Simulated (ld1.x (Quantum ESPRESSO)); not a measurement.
# Pseudopotential generation for palladium: TM, PBEsol

Do these settings give a usable potential? It is generated, then checked for transferability, scattering, ghosts and hardness.

Program: ld1.x (Quantum ESPRESSO) 7.5. Reference atom: PBEsol, scalar-relativistic, spherical and spin-unpolarised. All values are calculated.

## Step 1: Starting point

The settings as typed:

| Quantity | Value |
| --- | --- |
| element | palladium (Pd, Z = 46) |
| type | norm-conserving Troullier–Martins (Kleinman–Bylander form) |
| frozen core | [Ar] 3d10 |
| valence charge | 18 |
| reference configuration | 4s2 4p6 4d10 5s0 |
| partial waves | 4s (bound): rc 0.90 bohr; 4p (bound): rc 1.25 bohr; 4d (bound): rc 1.65 bohr |
| local potential | the d channel |
| core correction | Bessel-smoothed model core inside 0.80 bohr |

The outer shells as boxes (Hund's rule for the drawing; the calculation is spin-unpolarised):

```
[Ar] core
3d [↑↓][↑↓][↑↓][↑↓][↑↓]
4s [↑↓]
4p [↑↓][↑↓][↑↓]
4d [↑↓][↑↓][↑↓][↑↓][↑↓]
5s [  ]
```

## Step 2: Generation

File Pd.in:

```
 &input
   title='Pd', zed=46., rel=1, dft='PBESOL', iswitch=3,
   config='[Kr] 4d10 5s0',
   nld=3, rlderiv=1.80, eminld=-8.0, emaxld=5.0, deld=0.04
 /
 &inputp
   pseudotype=2, tm=.true., lloc=2,
   nlcc=.true., new_core_ps=.true., rcore=0.80,
   file_pseudopw='Pd.UPF', file_wfcaegen='ae.wfc', file_wfcncgen='nc.wfc', file_beta='beta', file_chi='chi'
 /
3
4S  1  0   2.00   0.00  0.90  0.90  0.0
4P  2  1   6.00   0.00  1.25  1.25  0.0
4D  3  2  10.00   0.00  1.65  1.65  0.0
 &test
   configts(1)='4s2 4p6 4d10 5s0'
 /
```

Launch:

```console
ld1.x < Pd.in > Pd.out
```

Output in Pd.out (without the banner and most projector matrices):

```text
     Program LD1 v.7.5
     --------------------------- All-electron run ----------------------------

     Pd
     scalar relativistic calculation

     atomic number is 46.00
     dft =PBESOL   lsd =0 sic =0 latt =0  beta=0.20 tr2=1.0E-14
     Exchange-correlation= PBESOL
                           (   1   4  10   8   0   0   0)
     mesh =1235 r(mesh) =  99.12271 a.u. xmin = -7.00 dx = 0.01250
     1 Ry =  13.60569312 eV, c = 137.03599908

     n l     nl                  e(Ry)          e(Ha)          e(eV)
     1 0     1S 1( 2.00)     -1775.1810      -887.5905    -24152.5680
     2 0     2S 1( 2.00)      -259.1910      -129.5955     -3526.4728
     2 1     2P 1( 6.00)      -232.4207      -116.2103     -3162.2446
     3 0     3S 1( 2.00)       -46.7061       -23.3530      -635.4688
     3 1     3P 1( 6.00)       -37.9083       -18.9542      -515.7688
     4 0     4S 1( 2.00)        -6.2656        -3.1328       -85.2473
     4 1     4P 1( 6.00)        -3.7588        -1.8794       -51.1404
     3 2     3D 1(10.00)       -23.9237       -11.9619      -325.4986
     4 2     4D 1(10.00)        -0.2977        -0.1488        -4.0500
     5 0     5S 1( 0.00)        -0.2423        -0.1211        -3.2962

     final scf error:  8.7E-15 reached in  26 iterations

     Etot =  -10086.867267 Ry,   -5043.433634 Ha, -137238.820611 eV

     Ekin =   10461.850967 Ry,    5230.925484 Ha,  142340.733761 eV
     Encl =  -24380.167815 Ry,  -12190.083908 Ha, -331709.081578 eV
     Eh   =    4114.305882 Ry,    2057.152941 Ha,   55977.983248 eV
     Exc  =    -282.856302 Ry,    -141.428151 Ha,   -3848.456042 eV

     normalization and overlap integrals

     s(1S/1S) =  1.000000  <r> =   0.0319  <r2> =    0.0014  r(max) =   0.0207
     s(2S/2S) =  1.000000  <r> =   0.1384  <r2> =    0.0226  r(max) =   0.1175
     s(2P/2P) =  1.000000  <r> =   0.1207  <r2> =    0.0178  r(max) =   0.0938
     s(3S/3S) =  1.000000  <r> =   0.3796  <r2> =    0.1648  r(max) =   0.3401
     s(3P/3P) =  1.000000  <r> =   0.3789  <r2> =    0.1668  r(max) =   0.3358
     s(4S/4S) =  1.000000  <r> =   0.9467  <r2> =    1.0170  r(max) =   0.8469
     s(4P/4P) =  1.000000  <r> =   1.0444  <r2> =    1.2538  r(max) =   0.9129
     s(3D/3D) =  1.000000  <r> =   0.3578  <r2> =    0.1527  r(max) =   0.2819
     s(4D/4D) =  1.000000  <r> =   1.5889  <r2> =    3.2425  r(max) =   1.1012
     s(5S/5S) =  1.000000  <r> =   3.4145  <r2> =   13.7121  r(max) =   2.6748

     ------------------------ End of All-electron run ------------------------

     --------------------- Generating NC pseudopotential ---------------------

      Generating local pot.: lloc=2, matching radius rcloc =   1.6500

      Computing core charge for nlcc:

       r > 0.81 : true rho core
      Core charge pseudized with two Bessel functions
      Integrated core pseudo-charge :   7.37

      Wfc   4S  rcut= 0.902  Using Troullier-Martins method

      Wfc   4P  rcut= 1.248  Using Troullier-Martins method

     ------------------- End of pseudopotential generation -------------------

     [... the all-electron block is printed once more ...]


     Computing logarithmic derivative in   1.80422
     Computing logarithmic derivative in   1.80422
     Computing the partial wave expansion
     R is outside the sphere for l=    0 j= 0.00
     R is outside the sphere for l=    1 j= 0.00
       no projector for channel:   2

     ---------------------- Testing the pseudopotential ----------------------

     Pd
     scalar relativistic calculation

     atomic number is 46.00   valence charge is 18.00
     dft =PBESOL   lsd =0 sic =0 latt =0  beta=0.20 tr2=1.0E-14
     mesh =1235 r(mesh) =  99.12271 xmin = -7.00 dx = 0.01250

     n l     nl             e AE (Ry)        e PS (Ry)    De AE-PS (Ry)
     1 0     4S   1( 2.00)       -6.26556       -6.26574        0.00018
     2 1     4P   1( 6.00)       -3.75875       -3.75880        0.00004
     3 2     4D   1(10.00)       -0.29767       -0.29767        0.00000
     2 0     5S   1( 0.00)       -0.24226       -0.24161       -0.00065

     eps = 7.1E-15  iter = 16

     Etot =  -10086.867267 Ry,   -5043.433634 Ha, -137238.820611 eV
     Etotps =  -277.329632 Ry,    -138.664816 Ha,   -3773.261872 eV

     Ekin =      93.296479 Ry,      46.648240 Ha,    1269.363263 eV
     Encl =    -557.168993 Ry,    -278.584496 Ha,   -7580.670332 eV
     Ehrt =     224.473431 Ry,     112.236715 Ha,    3054.116610 eV
     Ecxc =     -49.866985 Ry,     -24.933493 Ha,    -678.474900 eV
     (Ecc =     -21.821225 Ry,     -10.910612 Ha,    -296.892886 eV)
     Epseu=      11.936436 Ry,       5.968218 Ha,     162.403487 eV

     ---------------------- End of pseudopotential test ----------------------
```

Run time: 1.8 s. Hardware: 1 thread, shared host. This counts the later configuration tests of the new file too.

All-electron and pseudo partial waves u(r) = r·R(r), from the program's wave files:

```csv
r (bohr),4d AE,4d PS
0.082,-0.1332,0.0021
0.165,-0.3581,0.0168
0.248,-0.4088,0.0541
0.330,-0.2941,0.1182
0.413,-0.0920,0.2098
0.495,0.1285,0.3204
0.578,0.3346,0.4418
0.660,0.5043,0.5589
0.742,0.6353,0.6622
0.825,0.7300,0.7449
0.908,0.7913,0.8023
0.990,0.8253,0.8347
1.072,0.8389,0.8466
1.155,0.8369,0.8424
1.238,0.8235,0.8267
1.320,0.8025,0.8039
1.402,0.7763,0.7768
1.485,0.7466,0.7467
1.568,0.7150,0.7150
1.650,0.6829,0.6829
1.733,0.6505,0.6505
1.815,0.6188,0.6188
1.898,0.5876,0.5876
1.980,0.5578,0.5578
2.062,0.5292,0.5292
2.145,0.5014,0.5014
```

## Step 3: Transferability test

File Pd.test.in:

```
 &input
   title='Pd', zed=46., rel=1, dft='PBESOL', iswitch=2,
   config='[Kr] 4d10 5s0'
 /
 &test
   file_pseudo='Pd.UPF', nconf=8,
   configts(1)='4s2 4p6 4d10 5s0',
   configts(2)='4s2 4p6 4d9 5s0',
   configts(3)='4s2 4p6 4d8 5s0',
   configts(4)='4s2 4p6 4d7 5s0',
   configts(5)='4s2 4p6 4d9.5 5s0',
   configts(6)='4s1 4p6 4d10 5s0',
   configts(7)='4s2 4p6 4d6 5s0',
   configts(8)='4s2 4p6 4d9 5s1'
 /
```

Launch:

```console
ld1.x < Pd.test.in > Pd.test.out
```

Pd.test.out, the pseudopotential blocks:

```text
     ---------------------- Testing the pseudopotential ----------------------

     Pd
     scalar relativistic calculation

     atomic number is 46.00   valence charge is 18.00
     dft =PBESOL   lsd =0 sic =0 latt =0  beta=0.20 tr2=1.0E-14
     mesh =1235 r(mesh) =  99.12271 xmin = -7.00 dx = 0.01250

     n l     nl             e AE (Ry)        e PS (Ry)    De AE-PS (Ry)
     1 0     4S   1( 2.00)       -6.26556       -6.26574        0.00018
     2 1     4P   1( 6.00)       -3.75875       -3.75880        0.00004
     3 2     4D   1(10.00)       -0.29767       -0.29767        0.00000
     2 0     5S   1( 0.00)       -0.24226       -0.24161       -0.00065

     eps = 7.3E-15  iter = 16

     Etot =  -10086.867267 Ry,   -5043.433634 Ha, -137238.820611 eV
     Etotps =  -277.329632 Ry,    -138.664816 Ha,   -3773.261872 eV

     Ekin =      93.296479 Ry,      46.648240 Ha,    1269.363263 eV
     Encl =    -557.168993 Ry,    -278.584496 Ha,   -7580.670332 eV
     Ehrt =     224.473430 Ry,     112.236715 Ha,    3054.116610 eV
     Ecxc =     -49.866985 Ry,     -24.933493 Ha,    -678.474900 eV
     (Ecc =     -21.821225 Ry,     -10.910612 Ha,    -296.892886 eV)
     Epseu=      11.936436 Ry,       5.968218 Ha,     162.403487 eV

     ---------------------- End of pseudopotential test ----------------------

     ---------------------- Testing the pseudopotential ----------------------

     Pd
     [...]
     n l     nl             e AE (Ry)        e PS (Ry)    De AE-PS (Ry)
     1 0     4S   1( 2.00)       -7.09972       -7.09993        0.00020
     2 1     4P   1( 6.00)       -4.58699       -4.58710        0.00010
     3 2     4D   1( 9.00)       -1.07438       -1.07451        0.00013
     2 0     5S   1( 0.00)       -0.80812       -0.80733       -0.00079

     eps = 7.5E-15  iter = 16

     Etot =  -10086.196958 Ry,   -5043.098479 Ha, -137229.700583 eV
     Etotps =  -276.659260 Ry,    -138.329630 Ha,   -3764.140998 eV
     dEtot_ae =       0.670310 Ry
     dEtot_ps =       0.670372 Ry,   Delta E=      -0.000062 Ry

     [...]
     ---------------------- End of pseudopotential test ----------------------

     ---------------------- Testing the pseudopotential ----------------------

     Pd
     [...]
     n l     nl             e AE (Ry)        e PS (Ry)    De AE-PS (Ry)
     1 0     4S   1( 2.00)       -8.11313       -8.11321        0.00008
     2 1     4P   1( 6.00)       -5.58812       -5.58829        0.00016
     3 2     4D   1( 8.00)       -2.00795       -2.00820        0.00025
     2 0     5S   1( 0.00)       -1.48215       -1.48159       -0.00056

     eps = 2.3E-15  iter = 13

     Etot =  -10084.666889 Ry,   -5042.333444 Ha, -137208.882938 eV
     Etotps =  -275.128893 Ry,    -137.564447 Ha,   -3743.319293 eV
     dEtot_ae =       2.200378 Ry
     dEtot_ps =       2.200739 Ry,   Delta E=      -0.000361 Ry

     [...]
     ---------------------- End of pseudopotential test ----------------------

     ---------------------- Testing the pseudopotential ----------------------

     Pd
     [...]
     n l     nl             e AE (Ry)        e PS (Ry)    De AE-PS (Ry)
     1 0     4S   1( 2.00)       -9.25843       -9.25782       -0.00062
     2 1     4P   1( 6.00)       -6.71540       -6.71524       -0.00016
     3 2     4D   1( 7.00)       -3.05915       -3.05906       -0.00009
     2 0     5S   1( 0.00)       -2.23851       -2.23870        0.00018

     eps = 1.6E-15  iter = 12

     Etot =  -10082.142347 Ry,   -5041.071174 Ha, -137174.534798 eV
     Etotps =  -272.603955 Ry,    -136.301978 Ha,   -3708.965760 eV
     dEtot_ae =       4.724920 Ry
     dEtot_ps =       4.725677 Ry,   Delta E=      -0.000757 Ry

     [...]
     ---------------------- End of pseudopotential test ----------------------

     ---------------------- Testing the pseudopotential ----------------------

     Pd
     [...]
     n l     nl             e AE (Ry)        e PS (Ry)    De AE-PS (Ry)
     1 0     4S   1( 2.00)       -6.65564       -6.65583        0.00019
     2 1     4P   1( 6.00)       -4.14668       -4.14673        0.00006
     3 2     4D   1( 9.50)       -0.66251       -0.66256        0.00005
     2 0     5S   1( 0.00)       -0.50902       -0.50826       -0.00076

     eps = 8.5E-15  iter = 15

     Etot =  -10086.629427 Ry,   -5043.314713 Ha, -137235.584623 eV
     Etotps =  -277.091789 Ry,    -138.545894 Ha,   -3770.025845 eV
     dEtot_ae =       0.237841 Ry
     dEtot_ps =       0.237844 Ry,   Delta E=      -0.000003 Ry

     [...]
     ---------------------- End of pseudopotential test ----------------------

     ---------------------- Testing the pseudopotential ----------------------

     Pd
     [...]
     n l     nl             e AE (Ry)        e PS (Ry)    De AE-PS (Ry)
     1 0     4S   1( 1.00)       -7.23052       -7.23407        0.00355
     2 1     4P   1( 6.00)       -4.70141       -4.70461        0.00319
     3 2     4D   1(10.00)       -1.14348       -1.14344       -0.00004
     2 0     5S   1( 0.00)       -0.81405       -0.81398       -0.00008

     eps = 7.2E-15  iter = 16

     Etot =  -10080.142827 Ry,   -5040.071414 Ha, -137147.329946 eV
     Etotps =  -270.600860 Ry,    -135.300430 Ha,   -3681.712264 eV
     dEtot_ae =       6.724440 Ry
     dEtot_ps =       6.728772 Ry,   Delta E=      -0.004332 Ry

     [...]
     ---------------------- End of pseudopotential test ----------------------

     ---------------------- Testing the pseudopotential ----------------------

     Pd
     [...]
     n l     nl             e AE (Ry)        e PS (Ry)    De AE-PS (Ry)
     1 0     4S   1( 2.00)      -10.50949      -10.50704       -0.00245
     2 1     4P   1( 6.00)       -7.94356       -7.94220       -0.00136
     3 2     4D   1( 6.00)       -4.20700       -4.20550       -0.00149
     2 0     5S   1( 0.00)       -3.06384       -3.06539        0.00154

     eps = 9.2E-15  iter = 10

     Etot =  -10078.517114 Ry,   -5039.258557 Ha, -137125.210982 eV
     Etotps =  -268.978962 Ry,    -134.489481 Ha,   -3659.645212 eV
     dEtot_ae =       8.350154 Ry
     dEtot_ps =       8.350670 Ry,   Delta E=      -0.000517 Ry

     [...]
     ---------------------- End of pseudopotential test ----------------------

     ---------------------- Testing the pseudopotential ----------------------

     Pd
     [...]
     n l     nl             e AE (Ry)        e PS (Ry)    De AE-PS (Ry)
     1 0     4S   1( 2.00)       -6.51517       -6.51494       -0.00022
     2 1     4P   1( 6.00)       -3.99984       -3.99973       -0.00011
     3 2     4D   1( 9.00)       -0.49231       -0.49256        0.00026
     2 0     5S   1( 1.00)       -0.32157       -0.32103       -0.00054

     eps = 8.5E-15  iter = 16

     Etot =  -10086.756224 Ry,   -5043.378112 Ha, -137237.309789 eV
     Etotps =  -277.217956 Ry,    -138.608978 Ha,   -3771.742438 eV
     dEtot_ae =       0.111043 Ry
     dEtot_ps =       0.111676 Ry,   Delta E=      -0.000633 Ry

     [...]
     ---------------------- End of pseudopotential test ----------------------
```

Excitation and ionisation energies from 4s2 4p6 4d10 5s0, with the error of the potential. The frozen-core shift comes from a second all-electron run, not shown, with the core orbitals held at their reference shape; it is that run's ΔE less the relaxed one.

| valence configuration | charge | ΔE all-electron (eV) | error AE − PS (meV) | frozen-core shift (meV) |
| --- | --- | --- | --- | --- |
| 4s2 4p6 4d9 5s0 | +1 | 9.120 | -0.8 | -1.3 |
| 4s2 4p6 4d8 5s0 | +2 | 29.938 | -4.9 | -2.9 |
| 4s2 4p6 4d7 5s0 | +3 | 64.286 | -10 | -3.5 |
| 4s2 4p6 4d9.5 5s0 | +0.5 | 3.236 | 0.0 | -0.6 |
| 4s1 4p6 4d10 5s0 | +1 | 91.491 | -59 | +27 |
| 4s2 4p6 4d6 5s0 | +4 | 113.610 | -7.0 | -0.4 |
| 4s2 4p6 4d9 5s1 | 0 | 1.511 | -8.6 | -3.2 |

## Step 4: Logarithmic derivatives

Taken from the files of the generation run. The phase is arctan(r·u′/u) with u = r·R, unwrapped, with energies in Ry. A pole is an energy at which the radial function vanishes at the test radius. The pseudo phase is shifted by a multiple of π to meet the all-electron one at the reference energy. Levels narrower than the energy grid can be missing from the poles. The last column is the largest difference on the grid between −1 and +1 Ry.

```tsv
channel	radius (bohr)	reference (Ry)	poles AE	poles PS	window around the reference with phases within 0.05 rad (Ry)	largest difference near zero (rad)
s	1.80	-6.27	-5.92	-5.92	the whole range	0.002
p	1.80	-3.76	-3.15	-3.15	below 3.5	0.001
d	1.80	-0.30	1.24	1.25	the whole range	0.001
```

Phases (rad) along the scan:

```csv
E (Ry),s AE,s PS,d AE,d PS
-8.00,1.282,1.282,1.371,1.371
-7.52,1.228,1.229,1.364,1.364
-7.04,1.086,1.087,1.357,1.357
-6.56,-0.123,-0.123,1.348,1.348
-6.08,-1.496,-1.496,1.338,1.338
-5.60,-1.651,-1.651,1.327,1.327
-5.12,-1.710,-1.710,1.313,1.314
-4.64,-1.746,-1.746,1.298,1.298
-4.16,-1.774,-1.773,1.278,1.279
-3.68,-1.798,-1.798,1.254,1.254
-3.20,-1.823,-1.822,1.222,1.222
-2.72,-1.848,-1.847,1.177,1.177
-2.24,-1.877,-1.876,1.109,1.110
-1.76,-1.910,-1.909,0.994,0.995
-1.28,-1.950,-1.949,0.756,0.757
-0.80,-2.001,-1.999,0.146,0.146
-0.32,-2.067,-2.066,-0.802,-0.802
0.16,-2.159,-2.158,-1.259,-1.259
0.64,-2.293,-2.293,-1.449,-1.448
1.12,-2.498,-2.500,-1.552,-1.550
1.60,-2.815,-2.824,-1.619,-1.617
2.08,-3.247,-3.265,-1.670,-1.668
2.56,-3.675,-3.698,-1.714,-1.712
3.04,-3.986,-4.007,-1.756,-1.753
3.52,-4.186,-4.205,-1.799,-1.795
4.00,-4.317,-4.334,-1.847,-1.841
4.48,-4.408,-4.422,-1.904,-1.896
4.96,-4.473,-4.486,-1.978,-1.966
```

## Step 5: Cutoff and ghost test in a Bessel basis

A separate test, outside the generator: the pseudo-atom's Hamiltonian at the reference potential is diagonalised in spherical Bessel functions j_l(qr) that vanish at 20 bohr, with q² up to the cutoff.

All-electron valence levels (Ry): 4s -6.2656, 5s -0.2423, 4p -3.7588, 4d -0.2977. The lowest levels of each channel (Ry) by cutoff; the last column sums, over occupied levels, occupation times the distance from the level at 400 Ry. A positive value at high cutoff is not a bound level.

```csv
cutoff (Ry),s #1,s #2,p #1,d #1,f #1,Σ f·Δε (mRy)
8,-5.1909,-0.1774,-2.1670,0.0664,0.1143,15340.0
15,-5.2450,-0.1849,-3.3968,0.0626,0.1143,7815.2
25,-5.6265,-0.2005,-3.7090,-0.0873,0.1143,3679.5
40,-6.1144,-0.2296,-3.7220,-0.2692,0.1143,807.1
55,-6.2147,-0.2374,-3.7440,-0.2957,0.1143,209.8
80,-6.2219,-0.2380,-3.7574,-0.2975,0.1143,96.8
110,-6.2500,-0.2402,-3.7579,-0.2976,0.1143,36.8
140,-6.2630,-0.2414,-3.7586,-0.2976,0.1143,6.2
160,-6.2638,-0.2414,-3.7587,-0.2976,0.1143,3.9
230,-6.2651,-0.2416,-3.7587,-0.2976,0.1143,1.2
260,-6.2655,-0.2416,-3.7587,-0.2976,0.1143,0.4
350,-6.2656,-0.2416,-3.7587,-0.2976,0.1143,0.1
400,-6.2657,-0.2416,-3.7587,-0.2976,0.1143,0.0
```

The sum stays within 10 mRy from 140 Ry and within 1 mRy from 260 Ry. The sum leaves out empty levels, which can need more. Ghost test: no level below the all-electron spectrum of its channel (s, p, d, f tested).

## Step 6: Summary of results

```
                                                quantity                          value
               cutoffs for 10 and 1 mRy, occupied levels              140 Ry and 260 Ry
                                            bound ghosts                     none found
                            largest test error (AE − PS)  -59 meV, for 4s1 4p6 4d10 5s0
largest phase difference near zero energy, channels read                      0.002 rad
```

**Reading.** By total energies transferability is fair: the largest error is 59 meV on 91.5 eV, for 4s1 4p6 4d10 5s0. That test lies far up in energy; among those under 40 eV, nearer to bonding, the largest error is 8.6 meV. The potential is very hard: the looser tolerance needs 140 Ry. The slowest occupied level is 4s: taken alone it needs 230 Ry to come within 1 mRy, against 110 Ry for 4p. The Bessel-basis test finds no level below the valence levels. Near zero energy the phases of the channels with partial waves agree within 0.002 rad. These are tests on the free atom; a crystal test is still owed.
